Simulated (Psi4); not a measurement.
# SnH4S (Sn(SH)H3): r2SCAN/def2-TZVPP (core potential, sweep point 4), part 2 of 2

Psi4 1.11.

### 3 The triplet, same level

File run.py:

```python
import psi4

psi4.set_memory(1600000000)
psi4.set_num_threads(1)
psi4.set_output_file('run.log', False)

m = psi4.geometry("""
0 3
Sn     0.200320    -0.012540    -0.547580
S      0.253630     0.008640     1.840730
H     -1.059420     0.065470     1.998090
H      1.781600    -0.013620    -1.062170
H     -0.593590     1.340570    -1.129870
H     -0.582540    -1.388520    -1.099190
symmetry c1
""")

psi4.set_options(dict(reference='uks', puream=True, scf_type='pk', dft_radial_points=99, dft_spherical_points=590, maxiter=150))

e_tot, wfn = psi4.energy('r2scan/def2-TZVPP', return_wfn=True)
print(f'r2scan/def2-TZVPP energy: {e_tot:.10f} Eh')
```

On the command line:

```bash
$ python run.py
```

run.log:

```text
h
    h
    h

    -----------------------------------------------------------------------

    Memory:     1.5 GiB
    Threads:    1
                ecpint, einsums, f̶o̶r̶t̶e̶, gauxc, gcp, g̶d̶m̶a̶, geometric, g̶p̶u̶_̶d̶f̶c̶c̶,
                i̶n̶t̶e̶g̶r̶a̶t̶o̶r̶x̶x̶, i̶p̶i̶, libefp, m̶d̶i̶, m̶p̶2̶d̶, m̶r̶c̶c̶, ooo,
                o̶p̶e̶n̶f̶e̶r̶m̶i̶o̶n̶p̶s̶i̶4̶, pcmsolver, p̶s̶i̶4̶f̶o̶c̶k̶c̶i̶, p̶s̶i̶x̶a̶s̶,
                p̶y̶e̶i̶n̶s̶u̶m̶s̶, r̶e̶s̶p̶, s̶i̶m̶i̶n̶t̶, s̶n̶s̶m̶p̶2̶,
                v̶2̶r̶d̶m̶_̶c̶a̶s̶s̶c̶f̶

   => Loading Basis Set <=

    Name: DEF2-TZVPP
    Role: ORBITAL
    Keyword: BASIS

    !!!  WARNING: ECP capability is in beta. Please check occupations closely.  !!!

         ---------------------------------------------------------
                                   SCF
                              UKS Reference
                        1 Threads,   1525 MiB Core
         ---------------------------------------------------------

  ==> Geometry <==

    Molecular point group: c1
    Full point group: C1

    Geometry (in Angstrom), charge = 0, multiplicity = 3:

       Center              X                  Y                   Z               Mass
    ------------   -----------------  -----------------  -----------------  -----------------
         SN          -0.002818237288    -0.004692914275    -0.495578293420   119.902201630000
         S            0.050491762712     0.016487085725     1.892731706580    31.972071174400
         H           -1.262558237288     0.073317085725     2.050091706580     1.007825032230
         H            1.578461762712    -0.005772914275    -1.010168293420     1.007825032230
         H           -0.796728237288     1.348417085725    -1.077868293420     1.007825032230
         H           -0.785678237288    -1.380672914275    -1.047188293420     1.007825032230

  Running in c1 symmetry.

  Rotational constants: A =      1.82933  B =      0.10855  C =      0.10737 [cm^-1]
  Rotational constants: A =  54842.07156  B =   3254.28120  C =   3218.88490 [MHz]
  Nuclear repulsion =  117.999332221613912

  Charge       = 0
  Multiplicity = 3
  Electrons    = 42
  Nalpha       = 22
  Nbeta        = 20

  ==> Algorithm <==

  SCF Algorithm Type is PK.
  DIIS enabled.
  MOM disabled.
  Fractional occupation disabled.
  Guess Type is SAD.
  Energy threshold   = 1.00e-06
  Density threshold  = 1.00e-06
  Integral threshold = 1.00e-12

  ==> Primary Basis <==

  Basis Set: DEF2-TZVPP
    Blend: DEF2-TZVPP
    Number of shells: 54
    Number of basis functions: 148
    Number of Cartesian functions: 167
    Spherical Harmonics?: true
    Max angular momentum: 3

  Core potential: DEF2-TZVPP
    Number of shells: 4
    Number of ECP primitives: 18
    Number of ECP core electrons: 28
    Max angular momentum: 3

  ==> DFT Potential <==

   => LibXC <=

    Version 7.1.2

   => Composite Functional: R2SCAN <=

    r2SCAN Meta-GGA XC Functional  (0.1021/acs.jpclett.0c02405)

    Deriv               =              1
    GGA                 =           TRUE
    Meta                =           TRUE

    Exchange Hybrid     =          FALSE
    MP2 Hybrid          =          FALSE

   => Exchange Functionals <=

    1.0000   XC_MGGA_X_R2SCAN

   => Correlation Functionals <=

    1.0000   XC_MGGA_C_R2SCAN

   => LibXC Density Thresholds  <==

    XC_MGGA_C_R2SCAN:  1.00E-15
    XC_MGGA_X_R2SCAN:  1.00E-11

   => Molecular Quadrature <=

    Radial Scheme          =       TREUTLER
    Pruning Scheme         =           NONE
    Nuclear Scheme         =       TREUTLER

    Blocking Scheme        =         OCTREE
    BS radius alpha        =              1
    Pruning alpha          =              1
    Radial Points          =             99
    Spherical Points       =            590
    Total Points           =         335088
    Total Blocks           =           2474
    Max Points             =            256
    Max Functions          =            148
    Weights Tolerance      =       1.00E-15

  ==> Integral Setup <==

  Using integral reordering PK algorithm.
  Sizing the integral batches needed.
  Building batch lookup table.
   Calculation information:
      Number of atoms:                   6
      Number of AO shells:              54
      Number of primitives:             88
      Number of atomic orbitals:       167
      Number of basis functions:       148

      Integral cutoff                 1.00e-12
      Number of threads:                 1

	Batch   1 pq = [       0,   11026] index = [             0,60791851] size =     60791851
  Task number: 3
  Buffer size: 30375000
  Buffer per thread: 2
  We computed 996153 shell quartets total.
  Whereas there are 1103355 unique shell quartets.

  ==> DiskJK: Disk-Based J/K Matrices <==

    J tasked:                  Yes
    K tasked:                   No
    wK tasked:                  No
    Memory [MiB]:             1029
    Schwarz Cutoff:          1E-12

  Cached 4.2% of DFT collocation blocks in 0.104 [GiB].

  Minimum eigenvalue in the overlap matrix is 2.9504361507E-03.
  Reciprocal condition number of the overlap matrix is 6.0185805881E-04.
    Using symmetric orthogonalization.

  ==> Pre-Iterations <==

  SCF Guess: Superposition of Atomic Densities via on-the-fly atomic UHF (no occupation information).

 WARNING: Atomic UHF is not converging! Try casting from a smaller basis or call Rob at CCMST.
   -------------------------
    Irrep   Nso     Nmo
   -------------------------
     A        148     148
   -------------------------
    Total     148     148
   -------------------------

  ==> Iterations <==

                        Total Energy        Delta E     RMS |[F,P]|

   @UKS iter SAD:  -613.71569596017832   -6.13716e+02   0.00000e+00
   @UKS iter   1:  -614.41702336935782   -7.01327e-01   5.78236e-03 ADIIS/DIIS
   @UKS iter   2:  -613.68193269213327    7.35091e-01   9.16930e-03 ADIIS/DIIS
   @UKS iter   3:  -614.68370202670997   -1.00177e+00   2.40984e-03 ADIIS/DIIS
   @UKS iter   4:  -614.73642497039793   -5.27229e-02   1.52729e-03 ADIIS/DIIS
   @UKS iter   5:  -614.77275653636150   -3.63316e-02   5.54646e-04 ADIIS/DIIS
   @UKS iter   6:  -614.77690690896418   -4.15037e-03   1.67358e-04 ADIIS/DIIS
   @UKS iter   7:  -614.77734572497707   -4.38816e-04   6.28405e-05 DIIS
   @UKS iter   8:  -614.77739690988449   -5.11849e-05   3.95036e-05 DIIS
   @UKS iter   9:  -614.77741786739034   -2.09575e-05   1.73965e-05 DIIS
   @UKS iter  10:  -614.77742447409094   -6.60670e-06   6.21999e-06 DIIS
   @UKS iter  11:  -614.77742533255594   -8.58465e-07   2.42286e-06 DIIS
   @UKS iter  12:  -614.77742551663380   -1.84078e-07   1.24363e-06 DIIS
   @UKS iter  13:  -614.77742556085752   -4.42237e-08   1.86998e-07 DIIS
  Energy and wave function converged.

  ==> Post-Iterations <==

   Electrons on quadrature grid:
      Nalpha   =   21.9999994591 ; deviation = -5.409e-07
      Nbeta    =   19.9999997527 ; deviation = -2.473e-07
      Ntotal   =   41.9999992118 ; deviation = -7.882e-07

   @Spin Contamination Metric:   9.546972511E-03
   @S^2 Expected:                2.000000000E+00
   @S^2 Observed:                2.009546973E+00
   @S   Expected:                1.000000000E+00
   @S   Observed:                1.000000000E+00

    Orbital Energies [Eh]
    ---------------------

    Alpha Occupied:

       1A    -88.606585     2A     -7.919027     3A     -5.869261
       4A     -5.861272     5A     -5.857270     6A     -5.022795
       7A     -3.363958     8A     -3.361425     9A     -3.359462
      10A     -0.956935    11A     -0.956178    12A     -0.953649
      13A     -0.949064    14A     -0.948287    15A     -0.762988
      16A     -0.499967    17A     -0.434509    18A     -0.355772
      19A     -0.335229    20A     -0.304267    21A     -0.304183
      22A     -0.075867

    Alpha Virtual:

      23A     -0.036566    24A      0.010904    25A      0.013477
      26A      0.014986    27A      0.083670    28A      0.085421
      29A      0.096180    30A      0.115500    31A      0.134197
      32A      0.157701    33A      0.189634    34A      0.194015
      35A      0.198766    36A      0.235377    37A      0.318073
      38A      0.319899    39A      0.328712    40A      0.345037
      41A      0.370482    42A      0.373448    43A      0.387428
      44A      0.422585    45A      0.443383    46A      0.463948
      47A      0.526758    48A      0.551389    49A      0.621806
      50A      0.626841    51A      0.672847    52A      0.710793
      53A      0.723706    54A      0.728035    55A      0.800370
      56A      0.817584    57A      0.888786    58A      0.893338
      59A      0.944650    60A      0.976069    61A      0.982167
      62A      0.995847    63A      1.015304    64A      1.033503
      65A      1.082567    66A      1.099696    67A      1.110481
      68A      1.114843    69A      1.168133    70A      1.172653
      71A      1.183341    72A      1.243553    73A      1.392530
      74A      1.437295    75A      1.471048    76A      1.489075
      77A      1.506041    78A      1.582046    79A      1.606496
      80A      1.662653    81A      1.669250    82A      1.733825
      83A      1.744481    84A      1.757300    85A      1.856130
      86A      1.865653    87A      1.883556    88A      1.926945
      89A      2.163565    90A      2.369806    91A      2.386897
      92A      2.407302    93A      2.408264    94A      2.447087
      95A      2.458760    96A      2.466498    97A      2.478761
      98A      2.619750    99A      2.667281   100A      2.723758
     101A      2.769594   102A      3.253632   103A      3.270905
     104A      3.276854   105A      3.359366   106A      3.363184
     107A      3.394883   108A      3.401727   109A      3.403580
     110A      3.496982   111A      3.512400   112A      3.550974
     113A      3.576878   114A      3.578699   115A      3.580713
     116A      3.645441   117A      3.671882   118A      3.792133
     119A      3.840293   120A      3.851002   121A      3.925221
     122A      3.942464   123A      4.013064   124A      4.036766
     125A      4.063512   126A      4.105215   127A      4.112438
     128A      4.120751   129A      4.122044   130A      4.196129
     131A      4.695690   132A      4.721554   133A      4.745958
     134A      4.829291   135A      6.691349   136A      6.693195
     137A      6.706312   138A      6.790963   139A      7.204038
     140A      8.803658   141A      9.052521   142A      9.229387
     143A     19.943299   144A     36.822493   145A     37.134999
     146A     37.265150   147A     37.282771   148A    113.772556

    Beta Occupied:

       1A    -88.598128     2A     -7.914072     3A     -5.856349
       4A     -5.853264     5A     -5.849906     6A     -5.021045
       7A     -3.361828     8A     -3.359818     9A     -3.358007
      10A     -0.953004    11A     -0.951861    12A     -0.949790
      13A     -0.945810    14A     -0.944692    15A     -0.715989
      16A     -0.483098    17A     -0.417017    18A     -0.313542
      19A     -0.301993    20A     -0.293477

    Beta Virtual:

      21A     -0.238570    22A     -0.027169    23A     -0.018268
      24A      0.029325    25A      0.034544    26A      0.038764
      27A      0.111561    28A      0.114702    29A      0.132701
      30A      0.140938    31A      0.155449    32A      0.184262
      33A      0.220227    34A      0.230585    35A      0.234109
      36A      0.282825    37A      0.343564    38A      0.347771
      39A      0.364190    40A      0.370101    41A      0.403084
      42A      0.405493    43A      0.418467    44A      0.448277
      45A      0.471043    46A      0.488428    47A      0.535400
      48A      0.573009    49A      0.645940    50A      0.650485
      51A      0.695748    52A      0.731010    53A      0.748056
      54A      0.755652    55A      0.820156    56A      0.830825
      57A      0.911137    58A      0.917088    59A      0.964056
      60A      1.002179    61A      1.008113    62A      1.010632
      63A      1.040363    64A      1.055418    65A      1.098611
      66A      1.121287    67A      1.126134    68A      1.129640
      69A      1.178344    70A      1.189179    71A      1.198142
      72A      1.283760    73A      1.440868    74A      1.454718
      75A      1.531608    76A      1.533487    77A      1.537273
      78A      1.602383    79A      1.649126    80A      1.676903
      81A      1.685705    82A      1.767287    83A      1.791747
      84A      1.821148    85A      1.870646    86A      1.916672
      87A      1.931752    88A      1.944477    89A      2.175729
      90A      2.386775    91A      2.396556    92A      2.411901
      93A      2.413507    94A      2.466022    95A      2.472612
      96A      2.474199    97A      2.490489    98A      2.611489
      99A      2.683434   100A      2.759417   101A      2.778731
     102A      3.258564   103A      3.275403   104A      3.281778
     105A      3.345613   106A      3.354870   107A      3.395808
     108A      3.400938   109A      3.404633   110A      3.509762
     111A      3.514155   112A      3.561111   113A      3.568557
     114A      3.585339   115A      3.600836   116A      3.649001
     117A      3.654595   118A      3.767806   119A      3.856493
     120A      3.857898   121A      3.938440   122A      3.954079
     123A      4.027922   124A      4.038948   125A      4.058456
     126A      4.090920   127A      4.101048   128A      4.127253
     129A      4.139807   130A      4.179479   131A      4.712022
     132A      4.717886   133A      4.728679   134A      4.831043
     135A      6.703790   136A      6.706060   137A      6.718186
     138A      6.797951   139A      7.209446   140A      8.821190
     141A      9.061439   142A      9.235500   143A     19.948658
     144A     36.823320   145A     37.134362   146A     37.265497
     147A     37.282856   148A    113.773343

    Final Occupation by Irrep:
              A
    DOCC [    20 ]
    SOCC [     2 ]
    NA   [    22 ]
    NB   [    20 ]

  @UKS Final Energy:  -614.77742556085752

   => Energetics <=

    Nuclear Repulsion Energy =            117.9993322216139120
    One-Electron Energy =               -1163.4470873035604654
    Two-Electron Energy =                 475.9355657094183698
    DFT Exchange-Correlation Energy =     -45.2652361883293537
    Empirical Dispersion Energy =           0.0000000000000000
    VV10 Nonlocal Energy =                  0.0000000000000000
    Total Energy =                       -614.7774255608575231

  UHF NO Occupations:
  HONO-2 :   20  A 1.9978879
  HONO-1 :   21  A 1.0000000
  HONO-0 :   22  A 1.0000000
  LUNO+0 :   23  A 0.0021121
  LUNO+1 :   24  A 0.0008474
  LUNO+2 :   25  A 0.0007064
  LUNO+3 :   26  A 0.0004276

Computation Completed

Properties will be evaluated at   0.000000,   0.000000,   0.000000 [a0]

Properties computed using the SCF density matrix

 Multipole Moments:

 ------------------------------------------------------------------------------------
     Multipole            Electronic (a.u.)      Nuclear  (a.u.)        Total (a.u.)
 ------------------------------------------------------------------------------------

 L = 1.  Multiply by 2.5417464519 to convert [e a0] to [Debye]
 Dipole X            :          0.6708322           -0.9838594           -0.3130272
 Dipole Y            :         -0.3536122            0.3700794            0.0164672
 Dipole Z            :        -33.6045046           34.5741489            0.9696443
 Magnitude           :                                                    1.0190521

 ------------------------------------------------------------------------------------

	total time  =         79 seconds =       1.32 minutes
```

On the terminal:

```text
r2scan/def2-TZVPP energy: -614.7774255609 Eh
```

Wall time 80 s (1 thread of Intel Xeon Platinum 8488C (Sapphire Rapids), shared host); peak memory 1.2 GiB.

### 4 Outcome

This closing draws on all 2 parts.

Level: r2SCAN/def2-TZVPP (core potential, sweep point 4).

```
                                        quantity          value
                           singlet: total energy  -614.95934 Eh
                          singlet: dipole moment         1.39 D
                            singlet: HOMO energy       -6.35 eV
                            singlet: LUMO energy       -1.04 eV
                          singlet: HOMO–LUMO gap        5.31 eV
                           triplet: total energy  -614.77743 Eh
                          triplet: dipole moment         2.59 D
     triplet: HOMO energy (highest over α and β)       -2.06 eV
                                   triplet: ⟨S²⟩          2.010
vertical energy of the triplet above the singlet       4.950 eV
```

In words: At this shape the triplet lies 4.95 eV (114 kcal/mol) above the singlet.
